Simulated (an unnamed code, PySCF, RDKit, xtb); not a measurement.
**Which structure has the formula SnSiH6?**

Given the formula SnSiH6 and nothing else, which arrangement of the atoms is the most stable in the gas at 200 K, and what are its properties?

Plan: many cheap relaxations first (GFN2-xTB), then density-functional screening, relaxation at r2SCAN-D4/def2-SVP, vibrations and a final energy. The numbers are computed, not measured.

## (1) Candidates

All bonding patterns within simple valence rules are listed by program: one Lewis structure each, at most two rings and one unusual centre or charged pair. O–O, O–halogen and N–halogen bonds and N–N–N chains are not drawn. That gives 1 candidate.

| label | SMILES | spin |
| --- | --- | --- |
| c195 | [SiH3][SnH3] | singlet |

Candidates are built by distance geometry, with a force field where one applies, in up to four conformers (letters a to d). 8 starts with atoms placed at random are added, to find patterns that the rules miss.

## (2) First filter: tight binding

All 9 starts are relaxed the same way. One of them, c335 (atoms placed at random), in full:

start.xyz

```xyz
8
c335
Si    -0.656560     0.321670    -1.435140
Sn     0.309650    -0.117250     0.565680
H     -1.186140     0.904970     1.493710
H      0.590050    -0.615860    -0.845030
H     -1.144240    -0.243260     1.796610
H      0.240170     1.494720    -1.857130
H     -1.008970    -1.327420    -0.619480
H      0.699770    -1.652500     0.084000
```

Run with:

```console
xtb start.xyz --gfn 2 --opt
```

Output, shortened:

```text
* xtb version 6.7.1
[...]
          :  # basis functions                  26          :
[...]
          :  # electrons                        14          :
[...]
          :  Hamiltonian                  GFN2-xTB          :
[...]
          :  net charge                          0          :
          :  unpaired electrons                  0          :
[...]
   *** convergence criteria satisfied after 20 iterations ***
[...]
   *** GEOMETRY OPTIMIZATION CONVERGED AFTER 74 ITERATIONS ***
[...]
   *** convergence criteria satisfied after 3 iterations ***
[...]
         ::                     SUMMARY                     ::
         :::::::::::::::::::::::::::::::::::::::::::::::::::::
         :: total energy              -6.841301229947 Eh    ::
         :: gradient norm              0.000737184694 Eh/a0 ::
         :: HOMO-LUMO gap              2.248820448212 eV    ::
         ::.................................................::
         :: SCC energy                -6.892922143963 Eh    ::
         :: -> isotropic ES            0.018765663548 Eh    ::
         :: -> anisotropic ES          0.008089207758 Eh    ::
         :: -> anisotropic XC         -0.000718403033 Eh    ::
         :: -> dispersion             -0.005474311890 Eh    ::
         :: repulsion energy           0.051620914016 Eh    ::
         :: add. restraining           0.000000000000 Eh    ::
         :: total charge               0.000000000000 e     ::
         :::::::::::::::::::::::::::::::::::::::::::::::::::::
[...]
         7        2.0000           -0.3661862              -9.9644 (HOMO)
         8                         -0.2835436              -7.7156 (LUMO)
[...]
     #   Z          covCN         q      C6AA      α(0)
     1  14 Si       2.763     0.450   176.768    29.195
     2  50 Sn       2.657     0.069   399.389    39.578
     3   1 H        0.774     0.011     2.955     2.706
     4   1 H        0.916    -0.041     3.883     3.082
     5   1 H        0.774     0.013     2.916     2.688
     6   1 H        0.914    -0.060     4.342     3.259
     7   1 H        0.850    -0.243    14.874     6.044
     8   1 H        0.873    -0.200    10.833     5.154
[...]
     #   Z sym  total        # sym  WBO       # sym  WBO       # sym  WBO
 ---------------------------------------------------------------------------
     1  14 Si   2.924 --     6 H    0.940     4 H    0.939     2 Sn   0.850
                             7 H    0.101
     2  50 Sn   2.668 --     8 H    0.875     1 Si   0.850     7 H    0.833
     3   1 H    0.996 --     5 H    0.965
     4   1 H    0.998 --     1 Si   0.939
     5   1 H    1.000 --     3 H    0.965
     6   1 H    0.996 --     1 Si   0.940
     7   1 H    0.941 --     2 Sn   0.833     1 Si   0.101
     8   1 H    0.957 --     2 Sn   0.875
 ---------------------------------------------------------------------------
[...]
molecular dipole:
                 x           y           z       tot (Debye)
 q only:        0.312       1.624       0.018
   full:        0.390       1.134       0.774       3.628
molecular quadrupole (traceless):
[...]
          | TOTAL ENERGY               -6.841301229947 Eh   |
          | GRADIENT NORM               0.000737184694 Eh/α |
          | HOMO-LUMO GAP               2.248820448212 eV   |
           -------------------------------------------------
[...]
```

## (3) The minima found

9 of the 9 relaxations converged; 3 ended on a minimum already found. 6 distinct structures remain:

| label | start | SMILES after | spin | energy (kcal/mol) | note |
| --- | --- | --- | --- | --- | --- |
| c112 | random | [SiH4].[SnH2] ‡ | singlet | -11.7 | fell apart |
| c095 | random | [SiH4].[SnH2] ‡ | singlet | -11.7 | fell apart |
| c195a | drawn and random | [SiH3][SnH3] | singlet | 0.0 |  |
| c790 | random | [H][H].[SiH3][SnH] ‡ | singlet | 10.9 | fell apart |
| c335 | random | [H][H].[SiH2][SnH2] ‡ | singlet | 18.1 | fell apart |
| c871 | random | [H][H].[SiH][SnH3] ‡ | singlet | 53.0 | fell apart |

‡ marks the bonded skeleton alone, with all bonds drawn single: no Lewis structure was assigned that passes a check against the bond lengths.

## (4) Second filter: single points

A choice of the minima (the low ones first, few conformers of a pattern, up to a cap) and the lowest that fell apart get a single point at r2SCAN-D4/def2-SVP on the tight-binding geometry, and one at HF/STO-3G for comparison. The lowest singlets are also tried as triplets at the same geometry (label ending in t). The first, c195a:

input.yaml

```yaml
crystal:
  periodic: [false, false, false]
  atoms:
    - {symbol: Si, position_ang: [-3.283191, -0.467312, -0.469708]}
    - {symbol: Sn, position_ang: [-2.517863, 0.218243, -2.761803]}
    - {symbol: H, position_ang: [-3.591435, -1.888860, -0.488457]}
    - {symbol: H, position_ang: [-2.214209, -0.194412, 0.478943]}
    - {symbol: H, position_ang: [-4.469761, 0.302382, -0.128060]}
    - {symbol: H, position_ang: [-1.161640, -0.565400, -3.346408]}
    - {symbol: H, position_ang: [-2.097926, 1.825984, -2.945429]}
    - {symbol: H, position_ang: [-3.617736, -0.006221, -4.000290]}
basis:
  gaussian:
    orbitals: def2-SVP
hamiltonian:
  xc: r2scan
  dispersion: d4
scf:
  lower_state_search: off
```

Run with:

```console
dft run input.yaml --threads 1 --pin off --max-ram 2610MiB --events-out events.jsonl --progress --plain --runs-dir runs
```

Output, shortened:

```text
Warning: RAYON_NUM_THREADS=1 ignored (pool sized by the plan → 1); use --threads N
Functional definition: r2SCAN
  name "r2SCAN"
[...]
835 factors; their error is unknown
[...]
mean field -13804.60927456 eV, -507.3100337397 hartree, gradient 2.2e-6 eV, S^2 0.000000; 0 other end points of the search recorded, 0 dependent functions left out
reference -13804.60928634 eV, -507.3100341728 hartree; 21, 21 occupied and 53, 53 virtual orbitals, 835 factors
Total energy: -13804.64143306 eV, -507.3112155429 hartree
Checks for a lower state left out: stability, starts, cluster_reference, orbital_swaps, neighbouring_geometries, increment
```

Wall time 3.3 s (1 thread of Intel Xeon at 2.50GHz (Skylake/Cascade Lake), shared host).

Relative energies in kcal/mol, each column from its lowest structure that stays in one piece:

| label | SMILES | spin | GFN2-xTB | HF/STO-3G | r2SCAN-D4/def2-SVP |
| --- | --- | --- | --- | --- | --- |
| c195a | [SiH3][SnH3] | singlet | 0.0 | 0.0 | 0.0 |
| c112 | [SiH4].[SnH2] ‡ | singlet | -11.7 | 76.8 | 19.2 |
| c195at | [SiH3][SnH3] | triplet | – | – | 147.8 |

‡ marks the bonded skeleton alone, with all bonds drawn single: no Lewis structure was assigned that passes a check against the bond lengths.

## (5) Third filter: density-functional geometries

2 candidates are relaxed at r2SCAN-D4/def2-SVP (chosen among the lowest in one piece, with other spins of them); 1 did not finish. The first, c195a:

input.yaml: that of step 4 with these lines changed.

```diff
@@ -14,6 +14,8 @@
     orbitals: def2-SVP
-hamiltonian:
-  xc: r2scan
-  dispersion: d4
+relax:
+  f_tol: 0.003
 scf:
   lower_state_search: off
+hamiltonian:
+  xc: {name: r2SCAN}
+  dispersion: d4
```

Run with:

```console
dft run input.yaml --threads 1 --pin off --max-ram 2610MiB --events-out events.jsonl --progress --plain --runs-dir runs
```

Output, shortened:

```text
Warning: RAYON_NUM_THREADS=1 ignored (pool sized by the plan → 1); use --threads N
[...]
Functional definition: r2SCAN
  name "r2SCAN"
[...]
835 factors; their error is unknown
[...]
mean field -13804.60927454 eV, -507.3100337389 hartree, gradient 2.4e-6 eV, S^2 0.000000; 0 other end points of the search recorded, 0 dependent functions left out
[...]
reference -13804.60928632 eV, -507.3100341720 hartree; 21, 21 occupied and 53, 53 virtual orbitals, 835 factors
relax step   1: F+E_penalty+E_count = -13804.64142126 eV  Δ(F+E_penalty+E_count) = +0.000e0 eV  max|allowed force component| = 7.238e-1 eV/Å  Δτ_max = 0.0000 Å  (14 SCF iters, accepted)
[...]
relax step   4: F+E_penalty+E_count = -13804.80741929 eV  Δ(F+E_penalty+E_count) = -8.483e-4 eV  max|allowed force component| = 5.404e-3 eV/Å  Δτ_max = 0.0065 Å  (18 SCF iters, accepted)
[...]
Total energy: -13804.80743555 eV, -507.3173160219 hartree
Atom 0 at    -3.271440    -0.456349    -0.505206 Å, force    -0.000510    -0.000043     0.000852 eV/Å
Atom 1 at    -2.487352     0.244265    -2.849269 Å, force    -0.000082    -0.000445     0.000947 eV/Å
Atom 2 at    -3.600867    -1.913877    -0.483408 Å, force    -0.000003     0.000151    -0.000315 eV/Å
Atom 3 at    -2.197308    -0.193898     0.500156 Å, force     0.000105    -0.000070    -0.000351 eV/Å
Atom 4 at    -4.490387     0.315176    -0.114933 Å, force     0.000114     0.000079     0.000019 eV/Å
Atom 5 at    -1.094145    -0.639801    -3.312309 Å, force     0.000652    -0.000132    -0.000425 eV/Å
Atom 6 at    -2.098244     1.912882    -2.885429 Å, force     0.000050     0.000611    -0.000190 eV/Å
Atom 7 at    -3.714018    -0.043995    -4.010815 Å, force    -0.000327    -0.000151    -0.000537 eV/Å
Dipole moment:    -0.008798    -0.007847     0.026270 e Å
Checks for a lower state left out: stability, starts, cluster_reference, orbital_swaps, neighbouring_geometries, increment
```

Wall time 18 s (1 thread of Intel Xeon at 2.50GHz (Skylake/Cascade Lake), shared host).

Energy change by step (eV): 0.0000, -0.0870, -0.1651, -0.1660, -0.1660.

After the run. Bond lengths: Si1–Sn2 2.569 Å, Si1–H3 1.494 Å, Si1–H4 1.494 Å, Si1–H5 1.494 Å, Sn2–H6 1.714 Å, Sn2–H7 1.714 Å, Sn2–H8 1.714 Å. Some angles: Si1–Sn2–H6 110.7°, Si1–Sn2–H7 110.7°, Si1–Sn2–H8 110.7°, Sn2–Si1–H3 110.3°, Sn2–Si1–H4 110.3°, Sn2–Si1–H5 110.3°, H6–Sn2–H7 108.2°, H6–Sn2–H8 108.2°, H7–Sn2–H8 108.2°, H3–Si1–H4 108.7°.

## (6) The relaxed candidates

| label | spin | r2SCAN-D4/def2-SVP (kcal/mol) | r2SCAN-D4/def2-SVP, relaxed (kcal/mol) | time |
| --- | --- | --- | --- | --- |
| c195a | singlet | 0.0 | 0.0 | 18 s |

## (7) Harmonic analysis of the finalists

The lowest few in one piece go on as finalists. Harmonic vibrations at r2SCAN-D4/def2-SVP test each finalist and give the zero-point energy and the thermal terms. The first, c195a:

input.yaml

```yaml
crystal:
  periodic: [false, false, false]
  atoms:
    - {symbol: Si, position_ang: [-3.271440, -0.456349, -0.505206]}
    - {symbol: Sn, position_ang: [-2.487352, 0.244265, -2.849269]}
    - {symbol: H, position_ang: [-3.600867, -1.913877, -0.483408]}
    - {symbol: H, position_ang: [-2.197308, -0.193898, 0.500156]}
    - {symbol: H, position_ang: [-4.490387, 0.315176, -0.114933]}
    - {symbol: H, position_ang: [-1.094145, -0.639801, -3.312309]}
    - {symbol: H, position_ang: [-2.098244, 1.912882, -2.885429]}
    - {symbol: H, position_ang: [-3.714018, -0.043995, -4.010815]}
basis:
  gaussian:
    orbitals: def2-SVP
hamiltonian:
  xc: {name: r2SCAN}
  dispersion: d4
scf:
  lower_state_search: "off"
phonons: {}
```

Run with:

```console
dft run input.yaml --threads 1 --pin off --max-ram 2610MiB --events-out events.jsonl --progress --plain --runs-dir runs
```

Output, shortened:

```text
Warning: RAYON_NUM_THREADS=1 ignored (pool sized by the plan → 1); use --threads N
Functional definition: r2SCAN
  name "r2SCAN"
[...]
835 factors; their error is unknown
[...]
mean field -13804.77536166 eV, -507.3161373283 hartree, gradient 1.6e-6 eV, S^2 0.000000; 0 other end points of the search recorded, 0 dependent functions left out
[...]
reference -13804.77537354 eV, -507.3161377649 hartree; 21, 21 occupied and 53, 53 virtual orbitals, 835 factors
[...]
835 factors; their error is unknown
mean field -13804.77527668 eV, -507.3161342052 hartree, gradient 2.8e-6 eV, S^2 0.000000; 0 other end points of the search recorded, 0 dependent functions left out
[...]
reference -13804.77528856 eV, -507.3161346418 hartree; 21, 21 occupied and 53, 53 virtual orbitals, 835 factors
[...]
835 factors; their error is unknown
[...]
Atom 1 at    -2.487352     0.244265    -2.849269 Å, force    -0.000083    -0.000455     0.000944 eV/Å
Atom 2 at    -3.600867    -1.913877    -0.483408 Å, force    -0.000007     0.000137    -0.000316 eV/Å
Atom 3 at    -2.197308    -0.193898     0.500156 Å, force     0.000108    -0.000070    -0.000348 eV/Å
Atom 4 at    -4.490387     0.315176    -0.114933 Å, force     0.000108     0.000081     0.000020 eV/Å
Atom 5 at    -1.094145    -0.639801    -3.312309 Å, force     0.000650    -0.000129    -0.000423 eV/Å
Atom 6 at    -2.098244     1.912882    -2.885429 Å, force     0.000051     0.000615    -0.000189 eV/Å
Atom 7 at    -3.714018    -0.043995    -4.010815 Å, force    -0.000325    -0.000150    -0.000535 eV/Å
Dipole moment:    -0.008798    -0.007847     0.026271 e Å
Vibrations: 92.87 307.20 317.71 317.91 537.55 537.60 667.70 735.94 736.01 857.18 936.34 936.45 1910.95 1921.12 1921.20 2210.25 2224.65 2224.69 cm⁻¹, zero-point energy 1.202233 eV
Checks for a lower state left out: stability, starts, cluster_reference, orbital_swaps, neighbouring_geometries, increment
```

It took 2.4 min on 1 thread of Intel Xeon at 2.50GHz (Skylake/Cascade Lake), shared host.

## (8) Thermal terms of the finalists

At 200 K and 1 atm, ideal gas, rigid rotor and harmonic oscillator:

| label | SMILES | spin | point group | lowest mode (cm⁻¹) | zero-point (kcal/mol) | G − E (kcal/mol) |
| --- | --- | --- | --- | --- | --- | --- |
| c195a | [SiH3][SnH3] | singlet | C3v | 93 | 27.7 | 16.8 |

## (9) Energies at the top level

Single points at CCSD(T)/def2-TZVP on the refined geometries decide the order.

c195a, CCSD(T)/def2-TZVP:

input.yaml: that of step 7 with these lines changed.

```diff
@@ -12,9 +12,3 @@
 basis:
-  gaussian:
-    orbitals: def2-SVP
-hamiltonian:
-  xc: {name: r2SCAN}
-  dispersion: d4
-scf:
-  lower_state_search: "off"
-phonons: {}
+  gaussian: {orbitals: def2-TZVP}
+correlation: {method: ccsd_t, frozen_orbitals: {Si: 5, H: 0, Sn: 4}}
```

Run with:

```console
dft run input.yaml --threads 1 --pin off --max-ram 2610MiB --events-out events.jsonl --progress --plain --runs-dir runs
```

Output, shortened:

```text
Warning: RAYON_NUM_THREADS=1 ignored (pool sized by the plan → 1); use --threads N
Functional definition: HF
  name "HF"
[...]
993 factors; integrals over basis functions are off by at most 1.3e-3 eV
[...]
mean field -13762.44671025 eV, -505.7605880803 hartree, gradient 2.3e-6 eV, S^2 0.000000; 0 other end points of the search recorded, 0 dependent functions left out
9 core orbitals not correlated: weight in the atoms' cores, before any rotation towards them, 1.000 or more for the frozen orbitals, at most 0.000 for the correlated occupied ones
reference -13762.44671025 eV, -505.7605880803 hartree; 12, 12 occupied and 102, 102 virtual orbitals, 993 factors
second order -12.29769028 eV of doubles, -0.00000000 eV of singles
cycle   1  -12.84144854 eV  change   -5.4e-1 eV  update   9.4e-2
[...]
cycle   8  -13.34333813 eV  change   -2.4e-5 eV  update   1.8e-5
perturbative correction -0.35683988 eV, -0.0131136237 hartree
Total energy: -13776.14688826 eV, -506.2640603357 hartree
```

It took 30 s on 1 thread of Intel Xeon at 2.50GHz (Skylake/Cascade Lake), shared host; peak memory 0.63 GiB.

## (10) The ranking

Energies in kcal/mol from c195a; G adds the thermal terms to the CCSD(T)/def2-TZVP energy. The columns left of the relaxed level are at the tight-binding geometries.

| label | SMILES | spin | GFN2-xTB | HF/STO-3G | r2SCAN-D4/def2-SVP | r2SCAN-D4/def2-SVP, relaxed | HF/def2-TZVP | MP2/def2-TZVP | CCSD(T)/def2-TZVP | G | share at equilibrium | T1 |
| --- | --- | --- | --- | --- | --- | --- | --- | --- | --- | --- | --- | --- |
| c195a | [SiH3][SnH3] | singlet | 0.0 | 0.0 | 0.0 | 0.0 | 0.0 | 0.0 | 0.0 | 0.0 | 100.0 % | 0.014 |

Lowest found: c195a, `[SiH3][SnH3]`, a singlet of point group C3v. Bond lengths: Si1–Sn2 2.569 Å, Si1–H3 1.494 Å, Si1–H4 1.494 Å, Si1–H5 1.494 Å, Sn2–H6 1.714 Å, Sn2–H7 1.714 Å, Sn2–H8 1.714 Å. Some angles: Si1–Sn2–H6 110.7°, Si1–Sn2–H7 110.7°, Si1–Sn2–H8 110.7°, Sn2–Si1–H3 110.3°, Sn2–Si1–H4 110.3°, Sn2–Si1–H5 110.3°, H6–Sn2–H7 108.2°, H6–Sn2–H8 108.2°, H7–Sn2–H8 108.2°, H3–Si1–H4 108.7°.

```xyz
8

Si   -3.2714   -0.4563   -0.5052
Sn   -2.4874    0.2443   -2.8493
H    -3.6009   -1.9139   -0.4834
H    -2.1973   -0.1939    0.5002
H    -4.4904    0.3152   -0.1149
H    -1.0941   -0.6398   -3.3123
H    -2.0982    1.9129   -2.8854
H    -3.7140   -0.0440   -4.0108
```

## (11) Density, orbitals and dipole (PBE0/def2-TZVPD)

input.yaml

```yaml
crystal:
  periodic: [false, false, false]
  atoms:
    - symbol: Si
      position_ang: [-3.271440, -0.456349, -0.505206]
    - symbol: Sn
      position_ang: [-2.487352, 0.244265, -2.849269]
    - symbol: H
      position_ang: [-3.600867, -1.913877, -0.483408]
    - symbol: H
      position_ang: [-2.197308, -0.193898, 0.500156]
    - symbol: H
      position_ang: [-4.490387, 0.315176, -0.114933]
    - symbol: H
      position_ang: [-1.094145, -0.639801, -3.312309]
    - symbol: H
      position_ang: [-2.098244, 1.912882, -2.885429]
    - symbol: H
      position_ang: [-3.714018, -0.043995, -4.010815]
basis:
  gaussian:
    orbitals: def2-TZVPD
total_charge: 0
hamiltonian:
  xc: pbe0
output: {forces: true, orbitals: {seedname: orbitals}}
```

Run with:

```console
dft run input.yaml --threads 1 --pin off --max-ram 2610MiB --events-out events.jsonl --progress --plain --runs-dir runs
```

Output, shortened:

```text
Warning: RAYON_NUM_THREADS=1 ignored (pool sized by the plan → 1); use --threads N
Functional definition: PBE0
  name "PBE0"
[...]
1090 factors; their error is unknown
[...]
mean field -13803.13532044 eV, -507.2558669252 hartree, gradient 2.2e-5 eV, S^2 0.000000; 0 other end points of the search recorded, 0 dependent functions left out
[...]
reference -13803.13536564 eV, -507.2558685862 hartree; 21, 21 occupied and 132, 132 virtual orbitals, 1090 factors
Total energy: -13803.13536564 eV, -507.2558685862 hartree
Atom 0 at    -3.271440    -0.456349    -0.505206 Å, force    -0.027775    -0.024261     0.082139 eV/Å
Atom 1 at    -2.487352     0.244265    -2.849269 Å, force     0.006762     0.005543    -0.019309 eV/Å
Atom 2 at    -3.600867    -1.913877    -0.483408 Å, force     0.030058     0.130186    -0.004755 eV/Å
Atom 3 at    -2.197308    -0.193898     0.500156 Å, force    -0.094355    -0.022591    -0.092048 eV/Å
Atom 4 at    -4.490387     0.315176    -0.114933 Å, force     0.109169    -0.067661    -0.037154 eV/Å
Atom 5 at    -1.094145    -0.639801    -3.312309 Å, force    -0.064120     0.041938     0.019408 eV/Å
Atom 6 at    -2.098244     1.912882    -2.885429 Å, force    -0.017543    -0.077057    -0.000341 eV/Å
Atom 7 at    -3.714018    -0.043995    -4.010815 Å, force     0.057804     0.013903     0.052059 eV/Å
Dipole moment:    -0.015921    -0.014209     0.047559 e Å
```

Run time: 12 s. Hardware: 1 thread of Intel Xeon at 2.50GHz (Skylake/Cascade Lake), shared host.

(Continued in part 2 of 2.)
